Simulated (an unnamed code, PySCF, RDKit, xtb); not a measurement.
# Which structure has the formula Si2PH7S?

Given the formula Si2PH7S and nothing else, which arrangement of the atoms is the most stable in the gas at 298.15 K, and what are its properties?

The funnel: GFN2-xTB relaxations, single points with a density functional, relaxations at r2SCAN-D4/def2-SVP, harmonic vibrations, and a last energy at a higher level. All values are calculated.

7 further runs of the same task are left out: 7 set aside as unsound or not needed.

## 1. Candidates

All bonding patterns within simple valence rules are listed by program: one Lewis structure each, at most two rings and one unusual centre or charged pair. O–O, O–halogen and N–halogen bonds and N–N–N chains are not drawn. That gives 54 candidates.

c013 [SiH3]/P=[SH]/[SiH3]; c031 [SiH3][SH]([SiH3])#P; c037 P[SiH2][SiH2]S; c105 [SiH3][Si@H](P)S; c110 [SiH3]/[SH]=[Si-]/[P@H3+]; c158 [SiH3][Si@H-]([P@H3+])=S; c169 [SiH2]=[Si@H-](P)[SH2+]; c170 [SiH2]=[SH][P@H][SiH3]; c175 [SiH3][SiH2]SP; c199 [SiH2]=[P@H]([SiH3])S; c206 [SiH2]=[S@H]([SiH3])=P; c214 [SiH3]S[SiH2]P; c230 [SiH2]=[S@]([SiH3])P; c233 [SiH2]=[SH](=[SiH2])P; c238 [SiH2-][P@H2+][SiH2]S; c256 [SiH3][Si@H-](=P)[SH2+]; c259 [SiH3][S@@H]1[SiH2][P@@H]1; c269 [SiH3][P@H2+][SiH-]S; c296 [SiH3][SiH2][SH]=P; c320 [SiH2]=[SH][SiH-][P@H3+]; c329 [SiH3][SiH2][P@H2+][S-]; c357 [SiH3]/[SH]=[Si-]\[P@H3+]; c380 [SiH3]/[SiH]=[SH]/P; c401 [SiH3][PH]([SiH3])=S; c426 [SiH]#[S@H]([SiH3])P; c439 [SiH2-][P@H2+]S[SiH3]; c442 P[SiH2][SiH-][SH2+]; c450 [SiH2]=[SH][P@H2+][SiH2-]; c473 [SiH3]/P=[SH]\[SiH3]; c492 [SiH2]=[SH][SiH2]P; c508 [SiH3][S@@H]1[SiH-][P@H2+]1; c541 [SiH3][S@H]1[SiH-][P@H2+]1; c549 [SiH3][Si-](P)[SH2+]; c556 [SiH3][SiH-][P@H2+]S; c562 [SiH3]S([SiH3])=P; c574 [P@H3+][SiH-][SiH2]S; c591 [SiH3][P@@H]1=[SH][SiH2]1; c592 [SiH3][P@H]S[SiH3]; c631 [SiH3]S[SiH-][P@H3+]; c680 [SiH3][Si@@H-]([P@H3+])=S; and 14 more.

Candidates are built by distance geometry, with a force field where one applies, in up to four conformers (letters a to d). 6 starts with atoms placed at random are added, to find patterns that the rules miss.

## 2. Search with GFN2-xTB

All 82 starts are relaxed the same way. One of them, c961a (enumerated, embedded by distance geometry and MMFF94), in full:

The input, start.xyz:

```xyz
11
c961a
P     -0.212779     0.100424    -0.362452
S     -1.138688     1.846071     0.427966
Si    -0.288519    -1.278206     1.421544
Si    -3.210117     1.543231    -0.078004
H     -1.212593    -0.763770     2.390353
H      1.148986    -1.302111     1.953256
H      1.125512     0.479031    -0.258736
H     -1.192465     1.557099     1.730933
H     -3.603562     0.202410     0.339771
H     -3.359885     1.681562    -1.564059
H     -3.960545     2.598740     0.644647
```

Launch:

```bash
$ xtb start.xyz --gfn 2 --opt
```

The program printed, shortened:

```text
* xtb version 6.7.1
[...]
          :  # basis functions                  47          :
[...]
          :  # electrons                        26          :
[...]
          :  Hamiltonian                  GFN2-xTB          :
[...]
          :  net charge                          0          :
          :  unpaired electrons                  0          :
[...]
   *** convergence criteria satisfied after 19 iterations ***
[...]
   *** GEOMETRY OPTIMIZATION CONVERGED AFTER 55 ITERATIONS ***
[...]
   *** convergence criteria satisfied after 3 iterations ***
[...]
         ::                     SUMMARY                     ::
         :::::::::::::::::::::::::::::::::::::::::::::::::::::
         :: total energy             -12.785414181842 Eh    ::
         :: gradient norm              0.000332211654 Eh/a0 ::
         :: HOMO-LUMO gap              2.247437388495 eV    ::
         ::.................................................::
         :: SCC energy               -12.882102913836 Eh    ::
         :: -> isotropic ES            0.031728530214 Eh    ::
         :: -> anisotropic ES          0.003438739645 Eh    ::
         :: -> anisotropic XC         -0.006560761074 Eh    ::
         :: -> dispersion             -0.010025968579 Eh    ::
         :: repulsion energy           0.096688731994 Eh    ::
         :: add. restraining           0.000000000000 Eh    ::
         :: total charge              -0.000000000000 e     ::
         :::::::::::::::::::::::::::::::::::::::::::::::::::::
[...]
        13        2.0000           -0.3286219              -8.9423 (HOMO)
        14                         -0.2460301              -6.6948 (LUMO)
[...]
          | TOTAL ENERGY              -12.785414181842 Eh   |
          | GRADIENT NORM               0.000332211654 Eh/α |
          | HOMO-LUMO GAP               2.247437388495 eV   |
           -------------------------------------------------
[...]
```

## 3. The minima found

82 of the 82 relaxations converged; 4 ended on a minimum already found. 78 distinct structures remain, the lowest 22 here:

```tsv
label	start	SMILES after	spin	energy (kcal/mol)	note
c592b	drawn	[SiH3][P@H]S[SiH3]	singlet	0.0	
c592a	drawn	[SiH3][P@H]S[SiH3]	singlet	0.1	
c562a	drawn	[SiH3][P@H]S[SiH3]	singlet	0.1	bonds changed
c214a	drawn	[SiH3]S[SiH2]P	singlet	0.8	
c219	random	[SiH3]S[SiH2]P	singlet	2.1	
c214b	drawn	[SiH3]S[SiH2]P	singlet	2.2	
c401a	drawn	[SiH3][PH]([SiH3])=S	singlet	12.8	
c473a	drawn	[SiH3]P([SiH3])S	singlet	12.9	bonds changed
c713b	drawn	[SiH3][P@H][SiH2]S	singlet	13.2	
c591a	drawn	[SiH3][P@H][SiH2]S	singlet	13.2	bonds changed
c175b	drawn	[SiH3][SiH2]SP	singlet	13.8	
c175a	drawn	[SiH3][SiH2]SP	singlet	14.6	
c713a	drawn	[SiH3][P@H][SiH2]S	singlet	14.8	
c013a	drawn	[SiH3]P([SiH3])S	singlet	15.5	bonds changed
c329b	drawn	[SiH3][SiH2][P@H2+][S-]	singlet	25.6	
c631b	drawn	[SiH3][S][SiH][PH3] ‡	singlet	25.6	
c296a	drawn	[SiH3][SiH2][P@H]S	singlet	26.1	bonds changed
c329a	drawn	[SiH3][SiH2][P@H2+][S-]	singlet	26.2	
c037b	drawn	P[SiH2][SiH2]S	singlet	26.3	
c631a	drawn	[SiH3][S][SiH][PH3] ‡	singlet	26.4	
c296b	drawn	[SiH3][SiH2][P@H]S	singlet	26.6	bonds changed
c492b	drawn	P[SiH2][SiH2]S	singlet	26.6	bonds changed
```

‡ marks the bonded skeleton alone, with all bonds drawn single: no Lewis structure was assigned that passes a check against the bond lengths.

## 4. Screening with a density functional

A choice of the minima (the low ones first, few conformers of a pattern, up to a cap) and the lowest that fell apart get a single point at r2SCAN-D4/def2-SVP on the tight-binding geometry, and one at HF/STO-3G for comparison. The lowest singlets are also tried as triplets at the same geometry (label ending in t). Within 30 kcal/mol but not screened, among others: c562a, c214b, c713a, c631a, c296b, c492b, c206a, c867a, c037a, c492a and 2 more. The first, c592b:

The input, input.yaml:

```yaml
crystal:
  periodic: [false, false, false]
  atoms:
    - {symbol: P, position_ang: [1.862066, -1.148999, 0.783282]}
    - {symbol: S, position_ang: [0.919345, 0.653940, 0.271455]}
    - {symbol: Si, position_ang: [0.184418, -1.974316, 2.030053]}
    - {symbol: Si, position_ang: [2.699401, 1.846828, -0.035338]}
    - {symbol: H, position_ang: [-1.099061, -1.892337, 1.332036]}
    - {symbol: H, position_ang: [0.556473, -3.364575, 2.297391]}
    - {symbol: H, position_ang: [0.163619, -1.171889, 3.253909]}
    - {symbol: H, position_ang: [1.520318, -1.843860, -0.373874]}
    - {symbol: H, position_ang: [3.416028, 1.286118, -1.175005]}
    - {symbol: H, position_ang: [2.143642, 3.164966, -0.292334]}
    - {symbol: H, position_ang: [3.486234, 1.764245, 1.188522]}
basis:
  gaussian: {orbitals: def2-SVP}
hamiltonian: {xc: {name: r2SCAN}, dispersion: d4}
scf: {lower_state_search: off}
output: {orbitals: {seedname: orbitals}}
```

Launch:

```bash
$ dft run input.yaml --threads 2 --pin off --max-ram 4350MiB --events-out events.jsonl --progress --plain --runs-dir runs
```

The program printed, shortened:

```text
Warning: RAYON_NUM_THREADS=2 ignored (pool sized by the plan → 2); use --threads N
Functional definition: r2SCAN
  name "r2SCAN"
[...]
1210 factors; their error is unknown
[...]
mean field -35979.76608236 eV, -1322.2320155655 hartree, gradient 9.3e-7 eV, S^2 0.000000; 0 other end points of the search recorded, 0 dependent functions left out
reference -35979.76609410 eV, -1322.2320159967 hartree; 33, 33 occupied and 74, 74 virtual orbitals, 1210 factors
Total energy: -35979.84329358 eV, -1322.2348530253 hartree
Checks for a lower state left out: stability, starts, cluster_reference, orbital_swaps, neighbouring_geometries, increment
```

Wall time 2.2 s (2 threads of Arm Neoverse V2, shared host).

Relative energies in kcal/mol, each column from its lowest structure that stays in one piece:

```tsv
label	SMILES	spin	GFN2-xTB	HF/STO-3G	r2SCAN-D4/def2-SVP
c219	[SiH3]S[SiH2]P	singlet	2.1	0.0	0.0
c214a	[SiH3]S[SiH2]P	singlet	0.8	0.6	0.8
c713b	[SiH3][P@H][SiH2]S	singlet	13.2	8.2	7.3
c591a	[SiH3][P@H][SiH2]S	singlet	13.2	8.5	7.8
c592a	[SiH3][P@H]S[SiH3]	singlet	0.1	11.1	14.8
c592b	[SiH3][P@H]S[SiH3]	singlet	0.0	11.3	15.1
c037b	P[SiH2][SiH2]S	singlet	26.3	10.8	15.2
c175b	[SiH3][SiH2]SP	singlet	13.8	13.0	20.0
c473a	[SiH3]P([SiH3])S	singlet	12.9	19.0	20.1
c175a	[SiH3][SiH2]SP	singlet	14.6	12.2	20.6
c013a	[SiH3]P([SiH3])S	singlet	15.5	21.4	20.7
c296a	[SiH3][SiH2][P@H]S	singlet	26.1	19.7	26.0
c401a	[SiH3][PH]([SiH3])=S	singlet	12.8	69.8	31.9
c329b	[SiH3][SiH2][P@H2+][S-]	singlet	25.6	72.5	33.3
c329a	[SiH3][SiH2][P@H2+][S-]	singlet	26.2	71.6	34.3
c158a	P.[SiH3][SiH]=S	singlet	31.5	76.2	38.4
c631b	[SiH3][S][SiH][PH3] ‡	singlet	25.6	61.8	38.8
c219t	[SiH3]S[SiH2]P	triplet	–	–	119.3
c713bt	[SiH3][P@H][SiH2]S	triplet	–	–	129.7
```

‡ marks the bonded skeleton alone, with all bonds drawn single: no Lewis structure was assigned that passes a check against the bond lengths.

Measured from c219, GFN2-xTB misplaces c401a by 21 kcal/mol against r2SCAN-D4/def2-SVP, so minima dropped on its energies alone could hide the lowest isomer.

## 5. Patterns that tight binding lost

Their starts are relaxed at r2SCAN-D4/def2-SVP instead (label ending in r). The first, c013ar:

The input, input.yaml:

```yaml
crystal:
  periodic: [false, false, false]
  atoms:
    - symbol: P
      position_ang: [-1.160801, -0.106272, 1.676423]
    - symbol: S
      position_ang: [0.060423, -0.414055, -0.037613]
    - symbol: Si
      position_ang: [-0.020777, 1.609266, 2.479845]
    - symbol: Si
      position_ang: [0.010721, -2.540624, -0.306594]
    - symbol: H
      position_ang: [-0.336045, 2.860760, 1.671763]
    - symbol: H
      position_ang: [1.444511, 1.326131, 2.456671]
    - symbol: H
      position_ang: [-0.448329, 1.868301, 3.925045]
    - symbol: H
      position_ang: [1.291961, -0.148124, 0.405345]
    - symbol: H
      position_ang: [-1.406015, -2.999702, -0.504959]
    - symbol: H
      position_ang: [0.575694, -3.127443, 0.905750]
    - symbol: H
      position_ang: [0.836880, -2.888685, -1.504662]
basis:
  gaussian:
    orbitals: def2-SVP
hamiltonian:
  xc: {name: r2SCAN}
  dispersion: d4
scf:
  lower_state_search: off
relax:
  f_tol: 0.01
output:
  orbitals: {seedname: orbitals}
```

Launch:

```bash
$ dft run input.yaml --threads 2 --pin off --max-ram 4350MiB --events-out events.jsonl --progress --plain --runs-dir runs
```

The program printed, shortened:

```text
Warning: RAYON_NUM_THREADS=2 ignored (pool sized by the plan → 2); use --threads N
[...]
[... 2 set-up lines as earlier in the session ...]
[...]
1210 factors; their error is unknown
[...]
mean field -35977.53827292 eV, -1322.1501450785 hartree, gradient 2.8e-6 eV, S^2 0.000000; 0 other end points of the search recorded, 0 dependent functions left out
[...]
reference -35977.53828463 eV, -1322.1501455088 hartree; 33, 33 occupied and 74, 74 virtual orbitals, 1210 factors
[...]
Atom 7 at     2.167298    -1.069601     0.288437 Å, force    -0.004350    -0.000916     0.001011 eV/Å
Atom 8 at    -1.556764    -1.869212    -0.590361 Å, force    -0.002102     0.002416     0.000008 eV/Å
Atom 9 at    -0.060510    -3.390855     0.677766 Å, force     0.002480    -0.004551     0.002893 eV/Å
Atom 10 at     0.472532    -2.788821    -1.653404 Å, force    -0.001406     0.000080    -0.000792 eV/Å
Dipole moment:     0.231638    -0.518534    -0.801511 e Å
Checks for a lower state left out: stability, starts, cluster_reference, orbital_swaps, neighbouring_geometries, increment
```

It took 65 s on 2 threads of Arm Neoverse V2, shared host; peak memory 0.14 GiB.

Energies at r2SCAN-D4/def2-SVP after that relaxation, from the lowest structure of the screen (which was not relaxed at this level):

```tsv
label	SMILES	spin	energy (kcal/mol)
c013ar	[SiH3][P][SH][SiH3] ‡	singlet	54.4
c170ar	[SiH2][SH][PH][SiH3] ‡	singlet	62.6
c230ar	[SiH2][S]([SiH3])[PH2] ‡	singlet	53.7
c296ar	[SiH3][SiH2][SH][PH] ‡	singlet	59.3
```

‡ marks the bonded skeleton alone, with all bonds drawn single: no Lewis structure was assigned that passes a check against the bond lengths.

## 6. Third filter: density-functional geometries

6 candidates are relaxed at r2SCAN-D4/def2-SVP (chosen among the lowest in one piece). The first, c219:

The input, input.yaml:

```yaml
crystal:
  periodic: [false, false, false]
  atoms:
    - {symbol: P, position_ang: [1.922078, 1.473246, -0.158104]}
    - {symbol: S, position_ang: [-1.021633, -0.636239, 0.729022]}
    - {symbol: Si, position_ang: [1.108096, -0.337236, 0.888566]}
    - {symbol: Si, position_ang: [-1.432835, -0.667962, -1.379769]}
    - {symbol: H, position_ang: [-2.833117, -1.039803, -1.432223]}
    - {symbol: H, position_ang: [0.807902, 2.267607, 0.050654]}
    - {symbol: H, position_ang: [1.767460, -1.516754, 0.331842]}
    - {symbol: H, position_ang: [1.295979, -0.198926, 2.324332]}
    - {symbol: H, position_ang: [1.493196, 1.106956, -1.423372]}
    - {symbol: H, position_ang: [-0.544204, -1.641385, -2.004636]}
    - {symbol: H, position_ang: [-1.181692, 0.668146, -1.912912]}
basis:
  gaussian: {orbitals: def2-SVP}
scf: {lower_state_search: "off"}
hamiltonian: {xc: {name: r2SCAN}, dispersion: d4}
relax: {f_tol: 0.003}
```

Launch:

```bash
$ dft run input.yaml --threads 2 --pin off --max-ram 4350MiB --events-out events.jsonl --progress --plain --runs-dir runs
```

The program printed, shortened:

```text
Warning: RAYON_NUM_THREADS=2 ignored (pool sized by the plan → 2); use --threads N
[...]
[... 2 set-up lines as earlier in the session ...]
[...]
1210 factors; their error is unknown
[...]
mean field -35980.41487605 eV, -1322.2558582936 hartree, gradient 5.1e-6 eV, S^2 0.000000; 0 other end points of the search recorded, 0 dependent functions left out
[...]
reference -35980.41488680 eV, -1322.2558586886 hartree; 33, 33 occupied and 74, 74 virtual orbitals, 1210 factors
[...]
Atom 7 at     1.365218    -0.215957     2.323704 Å, force     0.000070     0.000020     0.000308 eV/Å
Atom 8 at     1.379136     1.075483    -1.471174 Å, force    -0.000300    -0.000154    -0.000984 eV/Å
Atom 9 at    -0.377650    -1.523119    -1.951296 Å, force     0.000286     0.000364    -0.000014 eV/Å
Atom 10 at    -1.332943     0.707032    -1.969393 Å, force     0.000048     0.000090     0.000058 eV/Å
Dipole moment:    -0.013754     0.005477    -0.211798 e Å
Checks for a lower state left out: stability, starts, cluster_reference, orbital_swaps, neighbouring_geometries, increment
```

It took 32 s on 2 threads of Arm Neoverse V2, shared host; peak memory 0.15 GiB.

Energy change by step (eV): 0.0000, -0.1203, -0.1572, -0.1595, -0.1619, -0.1630, -0.1639, -0.1645, -0.1650, -0.1651, -0.1653, -0.1653.

After the run. Bond lengths: P1–Si3 2.266 Å, S2–Si3 2.162 Å, S2–Si4 2.155 Å, Si4–H5 1.489 Å, P1–H6 1.429 Å, Si3–H7 1.494 Å, Si3–H8 1.490 Å, P1–H9 1.430 Å, Si4–H10 1.494 Å, Si4–H11 1.492 Å. Some angles: P1–Si3–S2 117.0°, Si3–S2–Si4 100.1°, P1–Si3–H7 106.7°, P1–Si3–H8 108.2°, S2–Si3–H7 110.4°, S2–Si3–H8 104.6°, Si3–P1–H6 93.9°, Si3–P1–H9 94.0°, S2–Si4–H5 106.2°, S2–Si4–H10 110.5°.

## 7. Ranking at r2SCAN-D4/def2-SVP

```tsv
label	spin	r2SCAN-D4/def2-SVP (kcal/mol)	r2SCAN-D4/def2-SVP, relaxed (kcal/mol)	time	note
c219	singlet	0.0	0.0	32 s	
c214a	singlet	0.8	0.5	50 s	
c713b	singlet	7.3	7.2	49 s	
c591a	singlet	7.8	7.2	35 s	same minimum as c713b
c592a	singlet	14.8	14.9	35 s	
c592b	singlet	15.1	14.9	48 s	same minimum as c592a
```

c219: Bond lengths: P1–Si3 2.266 Å, S2–Si3 2.162 Å, S2–Si4 2.155 Å, Si4–H5 1.489 Å, P1–H6 1.429 Å, Si3–H7 1.494 Å, Si3–H8 1.490 Å, P1–H9 1.430 Å, Si4–H10 1.494 Å, Si4–H11 1.492 Å. Some angles: P1–Si3–S2 117.0°, Si3–S2–Si4 100.1°, P1–Si3–H7 106.7°, P1–Si3–H8 108.2°, S2–Si3–H7 110.4°, S2–Si3–H8 104.6°, Si3–P1–H6 93.9°, Si3–P1–H9 94.0°, S2–Si4–H5 106.2°, S2–Si4–H10 110.5°.

c214a: Bond lengths: S2–Si3 2.160 Å, P1–Si4 2.269 Å, S2–Si4 2.155 Å, Si3–H5 1.489 Å, Si3–H6 1.491 Å, Si3–H7 1.493 Å, Si4–H8 1.494 Å, Si4–H9 1.491 Å, P1–H10 1.429 Å, P1–H11 1.431 Å. Some angles: Si3–S2–Si4 99.9°, P1–Si4–S2 109.9°, S2–Si3–H5 105.9°, S2–Si3–H6 111.8°, S2–Si3–H7 110.1°, P1–Si4–H8 107.0°, P1–Si4–H9 114.4°, S2–Si4–H8 111.1°, S2–Si4–H9 105.0°, Si4–P1–H10 93.2°.

c713b: Bond lengths: P1–Si3 2.272 Å, P1–Si4 2.263 Å, S2–Si4 2.156 Å, Si3–H5 1.495 Å, Si3–H6 1.489 Å, Si3–H7 1.494 Å, P1–H8 1.432 Å, Si4–H9 1.492 Å, Si4–H10 1.494 Å, S2–H11 1.354 Å. Some angles: Si3–P1–Si4 95.7°, P1–Si4–S2 108.1°, P1–Si3–H5 113.7°, P1–Si3–H6 108.1°, P1–Si3–H7 107.0°, Si3–P1–H8 95.6°, Si4–P1–H8 95.0°, P1–Si4–H9 114.3°, P1–Si4–H10 109.1°, S2–Si4–H9 103.9°.

c591a: Bond lengths: P1–Si3 2.272 Å, P1–Si4 2.263 Å, S2–Si4 2.156 Å, Si3–H5 1.495 Å, Si3–H6 1.489 Å, Si3–H7 1.494 Å, P1–H8 1.432 Å, S2–H9 1.354 Å, Si4–H10 1.492 Å, Si4–H11 1.494 Å. Some angles: Si3–P1–Si4 95.7°, P1–Si4–S2 108.1°, P1–Si3–H5 113.7°, P1–Si3–H6 108.1°, P1–Si3–H7 107.0°, Si3–P1–H8 95.6°, Si4–P1–H8 95.1°, P1–Si4–H10 114.3°, P1–Si4–H11 109.1°, S2–Si4–H10 104.0°.

## 8. Are they minima? Harmonic frequencies

The lowest few in one piece go on as finalists (c592a drops out). Harmonic vibrations at r2SCAN-D4/def2-SVP test each finalist and give the zero-point energy and the thermal terms. The first, c219:

The input, input.yaml:

```yaml
crystal:
  periodic: [false, false, false]
  atoms:
    - {symbol: P, position_ang: [1.971289, 1.413384, -0.214181]}
    - {symbol: S, position_ang: [-1.106294, -0.522994, 0.804203]}
    - {symbol: Si, position_ang: [1.046922, -0.346341, 0.874268]}
    - {symbol: Si, position_ang: [-1.405973, -0.637831, -1.326313]}
    - {symbol: H, position_ang: [-2.767040, -1.207405, -1.524392]}
    - {symbol: H, position_ang: [0.920728, 2.313395, 0.145121]}
    - {symbol: H, position_ang: [1.687838, -1.577997, 0.322854]}
    - {symbol: H, position_ang: [1.365218, -0.215957, 2.323704]}
    - {symbol: H, position_ang: [1.379136, 1.075483, -1.471174]}
    - {symbol: H, position_ang: [-0.377650, -1.523119, -1.951296]}
    - {symbol: H, position_ang: [-1.332943, 0.707032, -1.969393]}
basis:
  gaussian: {orbitals: def2-SVP}
phonons: {}
hamiltonian: {xc: r2scan, dispersion: d4}
scf: {lower_state_search: "off"}
```

Launch:

```bash
$ dft run input.yaml --threads 2 --pin off --max-ram 4350MiB --events-out events.jsonl --progress --plain --runs-dir runs
```

The program printed, shortened:

```text
Warning: RAYON_NUM_THREADS=2 ignored (pool sized by the plan → 2); use --threads N
[... 2 set-up lines as earlier in the session ...]
[...]
1210 factors; their error is unknown
[...]
mean field -35980.57989102 eV, -1322.2619224819 hartree, gradient 5.8e-6 eV, S^2 0.000000; 0 other end points of the search recorded, 0 dependent functions left out
[...]
reference -35980.57990184 eV, -1322.2619228795 hartree; 33, 33 occupied and 74, 74 virtual orbitals, 1210 factors
[...]
Atom 10 at    -1.332943     0.707032    -1.969393 Å, force    -0.000046     0.000071     0.000023 eV/Å
Dipole moment:    -0.013753     0.005479    -0.211792 e Å
Vibrations: 47.12 100.30 125.76 165.83 181.41 411.72 414.94 495.30 516.79 614.93 624.29 628.26 682.30 801.17 831.33 901.77 917.45 933.85 952.13 1080.24 2211.49 2217.68 2224.82 2244.16 2252.58 2385.62 2403.87 cm⁻¹, zero-point energy 1.696544 eV
Checks for a lower state left out: stability, starts, cluster_reference, orbital_swaps, neighbouring_geometries, increment
```

Wall time 2.6 min (2 threads of Arm Neoverse V2, shared host); peak memory 0.16 GiB.

## 9. Zero-point energy and free-energy terms

At 298.15 K and 1 atm, ideal gas, rigid rotor and harmonic oscillator:

```tsv
label	SMILES	spin	point group	lowest mode (cm⁻¹)	zero-point (kcal/mol)	G − E (kcal/mol)
c219	[SiH3]S[SiH2]P	singlet	C1	47	39.1	17.5
c214a	[SiH3]S[SiH2]P	singlet	C1	55	39.0	17.4
c713b	[SiH3][P@H][SiH2]S	singlet	C1	55	38.8	17.3
```

Chiral structures get −RT ln 2 for their mirror image.

## 10. Energies at the top level

Each finalist gets a single point at CCSD(T)/def2-SVP + MP2/def2-TZVPP - MP2/def2-SVP.

c219, CCSD(T)/def2-SVP:

input.yaml, as its differences from that of step 8:

```diff
@@ -15,5 +15,6 @@
 basis:
-  gaussian: {orbitals: def2-SVP}
-phonons: {}
-hamiltonian: {xc: r2scan, dispersion: d4}
-scf: {lower_state_search: "off"}
+  gaussian:
+    orbitals: def2-SVP
+correlation:
+  method: ccsd_t
+  frozen_orbitals: {P: 5, Si: 5, S: 5, H: 0}
```

Launch:

```bash
$ dft run input.yaml --threads 2 --pin off --max-ram 4350MiB --events-out events.jsonl --progress --plain --runs-dir runs
```

The program printed, shortened:

```text
Warning: RAYON_NUM_THREADS=2 ignored (pool sized by the plan → 2); use --threads N
Functional definition: HF
  name "HF"
[...]
1015 factors; integrals over basis functions are off by at most 1.1e-3 eV
[...]
mean field -35914.74748110 eV, -1319.8426260402 hartree, gradient 2.5e-6 eV, S^2 0.000000; 0 other end points of the search recorded, 0 dependent functions left out
20 core orbitals not correlated: weight in the atoms' cores, before any rotation towards them, 1.000 or more for the frozen orbitals, at most 0.000 for the correlated occupied ones
reference -35914.74748110 eV, -1319.8426260402 hartree; 13, 13 occupied and 74, 74 virtual orbitals, 1015 factors
second order -12.36260836 eV of doubles, -0.00000000 eV of singles
cycle   1  -13.78451923 eV  change    -1.4e0 eV  update   9.5e-2
[...]
cycle   8  -14.35310259 eV  change   -2.7e-5 eV  update   3.1e-5
perturbative correction -0.42983992 eV, -0.0157963256 hartree
Total energy: -35929.53042360 eV, -1320.3858891570 hartree
```

Wall time 5.4 s (2 threads of Arm Neoverse V2, shared host); peak memory 0.39 GiB.

(Part 1 of 2 ends here.)
